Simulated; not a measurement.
# Cl2H4W: reaction (reductive elimination), part 3 of 4

Aim: the minimum-energy path and barrier of the reaction (reductive elimination). The ends are relaxed first, then joined by a nudged elastic band. Meant to form: Cl2–H3; to break: W1–Cl2, W1–H3. The start is a guess near the saddle point, from which both ends are pulled out.

RKS PBE/def2-SVP. Earlier steps stand in the parts before.

## (8) Nudged elastic band

crystal.atoms is end A as relaxed above, and neb.final_atoms is end B, turned to lie on A. With 7 inner images the band has 9 in all. The start path is listed, through a guess of the saddle.

Contents of input.yaml:

```yaml
crystal:
  periodic: [false, false, false]
  atoms:
    - { symbol: W, position_ang: [0.096665, 0.395924, 0.484921] }
    - { symbol: Cl, position_ang: [0.667322, -0.47086, 2.529761] }
    - { symbol: H, position_ang: [1.499489, -0.096633, -0.277293] }
    - { symbol: Cl, position_ang: [0.05714, 2.479044, -0.472574] }
    - { symbol: H, position_ang: [-1.332405, -0.366232, 0.020333] }
    - { symbol: H, position_ang: [0.235258, -1.223776, 0.067029] }
    - { symbol: H, position_ang: [-0.00217, -0.047467, -1.130876] }
basis:
  gaussian: { orbitals: def2-SVP }
hamiltonian:
  xc: pbe
neb:
  order_check: false
  images: 7
  f_tol: 0.03
  max_iterations: 53
  final_atoms:
    - { symbol: W, position_ang: [0.05001632, 0.25305531, 0.35417432] }
    - { symbol: Cl, position_ang: [0.57216878, -0.19253417, 2.53090049] }
    - { symbol: H, position_ang: [-0.19258502, -0.9652722, -0.78879083] }
    - { symbol: Cl, position_ang: [0.02227698, 2.47202635, -0.18147135] }
    - { symbol: H, position_ang: [-1.54190613, -0.29675275, 0.13203446] }
    - { symbol: H, position_ang: [1.2760168, -0.87729068, 0.17719751] }
    - { symbol: H, position_ang: [1.03531126, 0.27676815, -1.0027436] }
  initial_path:
    images:
      - { positions_ang: [[0.096665, 0.395924, 0.484921], [0.667322, -0.47086, 2.529761], [1.499489, -0.096633, -0.277293], [0.05714, 2.479044, -0.472574], [-1.332405, -0.366232, 0.020333], [0.235258, -1.223776, 0.067029], [-0.00217, -0.047467, -1.130876]] }
      - { positions_ang: [[0.07223052, 0.29602201, 0.36448195], [0.78746905, -0.34523269, 2.47834214], [1.58168405, -0.06665698, -0.06162508], [0.03557335, 2.45579438, -0.35926246], [-1.42950746, -0.28059012, 0.02156596], [0.18122259, -1.34870432, 0.05510974], [-0.0073731, -0.04063228, -1.27731126]] }
      - { positions_ang: [[0.04779605, 0.19612001, 0.24404291], [0.90761609, -0.21960538, 2.42692328], [1.6638791, -0.03668095, 0.15404283], [0.0140067, 2.43254476, -0.24595091], [-1.52660993, -0.19494824, 0.02279892], [0.12718718, -1.47363265, 0.04319049], [-0.01257619, -0.03379756, -1.42374651]] }
      - { positions_ang: [[0.02336157, 0.09621802, 0.12360386], [1.02776314, -0.09397807, 2.37550442], [1.74607415, -0.00670493, 0.36971075], [-0.00755994, 2.40929515, -0.13263937], [-1.62371239, -0.10930636, 0.02403187], [0.07315177, -1.59856097, 0.03127123], [-0.01777929, -0.02696284, -1.57018177]] }
      - { positions_ang: [[-0.00107291, -0.00368397, 0.00316481], [1.14791018, 0.03164924, 2.32408556], [1.8282692, 0.02327109, 0.58537867], [-0.02912659, 2.38604553, -0.01932782], [-1.72081486, -0.02366448, 0.02526483], [0.01911636, -1.7234893, 0.01935198], [-0.02298239, -0.02012812, -1.71661703]] }
      - { positions_ang: [[0.0116994, 0.06050085, 0.09091719], [1.00397483, -0.02439661, 2.37578929], [1.32305565, -0.22386473, 0.24183629], [-0.0162757, 2.40754073, -0.0598637], [-1.67608767, -0.09193655, 0.05195724], [0.33334147, -1.51193965, 0.05881336], [0.24159102, 0.05409595, -1.53814867]] }
      - { positions_ang: [[0.02447171, 0.12468567, 0.17866957], [0.86003948, -0.08044246, 2.42749302], [0.81784209, -0.47100055, -0.10170608], [-0.00342481, 2.42903594, -0.10039958], [-1.63136049, -0.16020862, 0.07864965], [0.64756658, -1.30038999, 0.09827474], [0.50616443, 0.12832002, -1.35968031]] }
      - { positions_ang: [[0.03724402, 0.18887049, 0.26642194], [0.71610413, -0.13648831, 2.47919676], [0.31262854, -0.71813638, -0.44524846], [0.00942609, 2.45053114, -0.14093547], [-1.58663331, -0.22848069, 0.10534205], [0.96179169, -1.08884034, 0.13773612], [0.77073784, 0.20254408, -1.18121195]] }
      - { positions_ang: [[0.05001632, 0.25305531, 0.35417432], [0.57216878, -0.19253417, 2.53090049], [-0.19258502, -0.9652722, -0.78879083], [0.02227698, 2.47202635, -0.18147135], [-1.54190613, -0.29675275, 0.13203446], [1.2760168, -0.87729068, 0.17719751], [1.03531126, 0.27676815, -1.0027436]] }
```

Command:

```console
$ dft run input.yaml --threads 1 --pin off --max-ram 2048MiB --backend cpu --events-out ev --progress --plain --runs-dir out
```

Standard output:

```text
Warning: RAYON_NUM_THREADS=1 ignored (pool sized by the plan → 1); use --threads N
Engine: dft, aarch64-unknown-linux-gnu
Functional definition: PBE
  parameter kappa = 0.804
  parameter beta = 0.06672455060314922
  exchange = pbe_x(kappa = kappa, mu = beta*pi^2/3)
  correlation = pbe_c(beta = beta)
929 factors; their error is unknown
mean field evaluation 1: about -26917.0446 eV, gradient 3.1e1 eV
mean field evaluation 2: about -26912.2538 eV, gradient 5.2e1 eV
mean field evaluation 4: about -26919.4563 eV, gradient 1.2e1 eV
mean field evaluation 8: about -26919.8053 eV, gradient 1.7e-1 eV
mean field evaluation 16: about -26919.7494 eV, gradient 3.9e-4 eV
mean field -26919.74941434 eV, -989.2825441154 hartree, gradient 7.5e-6 eV, S^2 0.000000; 0 other end points of the search recorded, 0 dependent functions left out
[... 4 lines left out ...]
mean field -26920.00809749 eV, -989.2920505458 hartree, gradient 3.3e-5 eV, S^2 0.000000; 0 other end points of the search recorded, 0 dependent functions left out
[... 2 lines left out ...]
NEB end point (image 0): max|allowed force component| = 4.332e-3 eV/Å (the criterion of neb.relax_end_points is 1.000e-2)
NEB end point (image 8): max|allowed force component| = 1.573e-2 eV/Å (the criterion of neb.relax_end_points is 1.000e-2)
[... 1 line left out ...]
mean field -26919.21766520 eV, -989.2630026949 hartree, gradient 7.8e-5 eV, S^2 0.000000; 0 other end points of the search recorded, 0 dependent functions left out
[... 4 lines left out ...]
mean field -26917.87195688 eV, -989.2135488265 hartree, gradient 2.7e-5 eV, S^2 0.000000; 0 other end points of the search recorded, 0 dependent functions left out
[... 4 lines left out ...]
mean field -26916.23323378 eV, -989.1533268633 hartree, gradient 3.8e-5 eV, S^2 0.000000; 3 other end points of the search recorded, 0 dependent functions left out
[... 6 lines left out ...]
mean field -26914.76311613 eV, -989.0993010363 hartree, gradient 2.6e-6 eV, S^2 0.000000; 7 other end points of the search recorded, 0 dependent functions left out
[... 4 lines left out ...]
mean field -26914.70278200 eV, -989.0970837978 hartree, gradient 4.2e-5 eV, S^2 0.000000; 2 other end points of the search recorded, 0 dependent functions left out
[... 4 lines left out ...]
mean field -26907.58826655 eV, -988.8356301773 hartree, gradient 1.7e-5 eV, S^2 0.000000; 2 other end points of the search recorded, 0 dependent functions left out
[... 3 lines left out ...]
mean field -26914.24030307 eV, -989.0800880105 hartree, gradient 3.9e-5 eV, S^2 0.000000; 0 other end points of the search recorded, 0 dependent functions left out
[... from here on, the SCF cycles and remarks between the steps are left out, and one step in 2 is shown ...]
NEB iter   1: max|band force component| = 3.746e1 eV/Å  barrier→ = 12.1611 eV  barrier← = 12.4198 eV  Δτ_max = 0.2000 Å  (763 SCF iters)
NEB iter   2: max|band force component| = 1.355e1 eV/Å  barrier→ = 4.8828 eV  barrier← = 5.1415 eV  Δτ_max = 0.2000 Å  (291 SCF iters)
NEB iter   4: max|band force component| = 3.800e0 eV/Å  barrier→ = 1.3417 eV  barrier← = 1.6004 eV  Δτ_max = 0.2000 Å  (257 SCF iters)
NEB iter   6: max|band force component| = 1.279e0 eV/Å  barrier→ = 1.1720 eV  barrier← = 1.4307 eV  Δτ_max = 0.2000 Å  (257 SCF iters)
NEB iter   8: max|band force component| = 1.771e0 eV/Å  barrier→ = 1.0985 eV  barrier← = 1.3572 eV  Δτ_max = 0.1027 Å  (238 SCF iters)
NEB iter  10: max|band force component| = 1.272e0 eV/Å  barrier→ = 1.0308 eV  barrier← = 1.2895 eV  Δτ_max = 0.0990 Å  (240 SCF iters)
NEB iter  12: max|band force component| = 4.320e-1 eV/Å  barrier→ = 1.0005 eV  barrier← = 1.2592 eV  CI = image 5  Δτ_max = 0.0510 Å  (220 SCF iters)
NEB iter  14: max|band force component| = 3.239e-1 eV/Å  barrier→ = 0.9838 eV  barrier← = 1.2425 eV  CI = image 5  Δτ_max = 0.0987 Å  (220 SCF iters)
NEB iter  16: max|band force component| = 2.328e-1 eV/Å  barrier→ = 0.9798 eV  barrier← = 1.2385 eV  CI = image 5  Δτ_max = 0.0498 Å  (227 SCF iters)
NEB iter  18: max|band force component| = 2.387e-1 eV/Å  barrier→ = 0.9783 eV  barrier← = 1.2370 eV  CI = image 5  Δτ_max = 0.0476 Å  (218 SCF iters)
NEB iter  20: max|band force component| = 8.501e-2 eV/Å  barrier→ = 0.9779 eV  barrier← = 1.2365 eV  CI = image 5  Δτ_max = 0.0254 Å  (229 SCF iters)
NEB iter  22: max|band force component| = 1.150e-1 eV/Å  barrier→ = 0.9778 eV  barrier← = 1.2365 eV  CI = image 5  Δτ_max = 0.0115 Å  (218 SCF iters)
NEB iter  24: max|band force component| = 1.373e-1 eV/Å  barrier→ = 0.9778 eV  barrier← = 1.2365 eV  CI = image 5  Δτ_max = 0.0059 Å  (197 SCF iters)
NEB iter  26: max|band force component| = 2.484e-1 eV/Å  barrier→ = 0.9778 eV  barrier← = 1.2365 eV  CI = image 5  Δτ_max = 0.0148 Å  (189 SCF iters)
NEB iter  28: max|band force component| = 2.315e-1 eV/Å  barrier→ = 0.9778 eV  barrier← = 1.2365 eV  CI = image 5  Δτ_max = 0.0206 Å  (188 SCF iters)
NEB iter  30: max|band force component| = 1.837e-1 eV/Å  barrier→ = 0.9778 eV  barrier← = 1.2365 eV  CI = image 5  Δτ_max = 0.0490 Å  (188 SCF iters)
NEB iter  32: max|band force component| = 1.615e-1 eV/Å  barrier→ = 0.9778 eV  barrier← = 1.2365 eV  CI = image 5  Δτ_max = 0.0463 Å  (165 SCF iters)
NEB iter  34: max|band force component| = 2.879e-1 eV/Å  barrier→ = 0.9778 eV  barrier← = 1.2365 eV  CI = image 5  Δτ_max = 0.0311 Å  (182 SCF iters)
NEB iter  36: max|band force component| = 1.533e-1 eV/Å  barrier→ = 0.9778 eV  barrier← = 1.2365 eV  CI = image 5  Δτ_max = 0.0311 Å  (174 SCF iters)
NEB iter  38: max|band force component| = 2.495e-1 eV/Å  barrier→ = 0.9778 eV  barrier← = 1.2365 eV  CI = image 5  Δτ_max = 0.0104 Å  (182 SCF iters)
NEB iter  40: max|band force component| = 1.915e-1 eV/Å  barrier→ = 0.9778 eV  barrier← = 1.2365 eV  CI = image 5  Δτ_max = 0.0229 Å  (183 SCF iters)
NEB iter  42: max|band force component| = 1.274e-1 eV/Å  barrier→ = 0.9778 eV  barrier← = 1.2365 eV  CI = image 5  Δτ_max = 0.0444 Å  (173 SCF iters)
NEB iter  44: max|band force component| = 1.763e-1 eV/Å  barrier→ = 0.9778 eV  barrier← = 1.2365 eV  CI = image 5  Δτ_max = 0.0166 Å  (166 SCF iters)
NEB iter  46: max|band force component| = 2.350e-1 eV/Å  barrier→ = 0.9778 eV  barrier← = 1.2365 eV  CI = image 5  Δτ_max = 0.0041 Å  (178 SCF iters)
NEB iter  48: max|band force component| = 1.619e-1 eV/Å  barrier→ = 0.9778 eV  barrier← = 1.2365 eV  CI = image 5  Δτ_max = 0.0137 Å  (177 SCF iters)
NEB iter  50: max|band force component| = 1.039e-1 eV/Å  barrier→ = 0.9778 eV  barrier← = 1.2365 eV  CI = image 5  Δτ_max = 0.0081 Å  (178 SCF iters)
NEB iter  52: max|band force component| = 2.516e-1 eV/Å  barrier→ = 0.9778 eV  barrier← = 1.2365 eV  CI = image 5  Δτ_max = 0.0298 Å  (171 SCF iters)
NEB iter  53: max|band force component| = 3.003e-1 eV/Å  barrier→ = 0.9778 eV  barrier← = 1.2365 eV  CI = image 5  Δτ_max = 0.0401 Å  (175 SCF iters)
[...]
this run last wrote the band of iteration 53 to <dir>
Error: NEB band did not converge after 53 iterations: max|band force component| = 3.00e-1 eV/Å (threshold 3.0e-2); raise `neb.max_iterations` in a new run, which can start from the last band evaluated (`neb.initial_path`, with `crystal.atoms` and `neb.final_atoms` set to its first and last images), add images, or start from endpoints closer to local minima. Where this run's directory can be resumed (`checkpoint.write`), a resume goes on for up to `neb.max_iterations` more; to start a new run from the last band, take its images' positions from the `neb_iteration` event of iteration 53 (`data.images[].positions_ang`), in the event stream of the run that computed that iteration (not this run's, if it was resumed behind it). With `checkpoint.write`, `steps/00-neb/state/checkpoint.json` in the run directory holds the last saved band, under `neb.evaluated.images[].positions_ang` (a band under a hybrid functional on support functions is neither saved nor resumed: `neb.initial_path` says where its path is): check the last entry of `neb.iterations` there, which is earlier than 53 if that iteration was not saved or its write failed. If the band's step has no `state` directory and holds `state.next`, a write was cut short, and the file is under `state.next` instead (behind a loss of power it can be under `state.prev`)
this run wrote the band of iteration 53 to <dir> as well, whether or not its events were kept: a new run's `neb.initial_path` can list its `images[].positions_ang`
a run's events are kept only if it was started with --events-out <file>, and are in that file
```

Run time: 17 min. Hardware: 1 thread of Arm Neoverse V2, shared host; peak memory 0.17 GiB.

(Continued in part 4 of 4.)
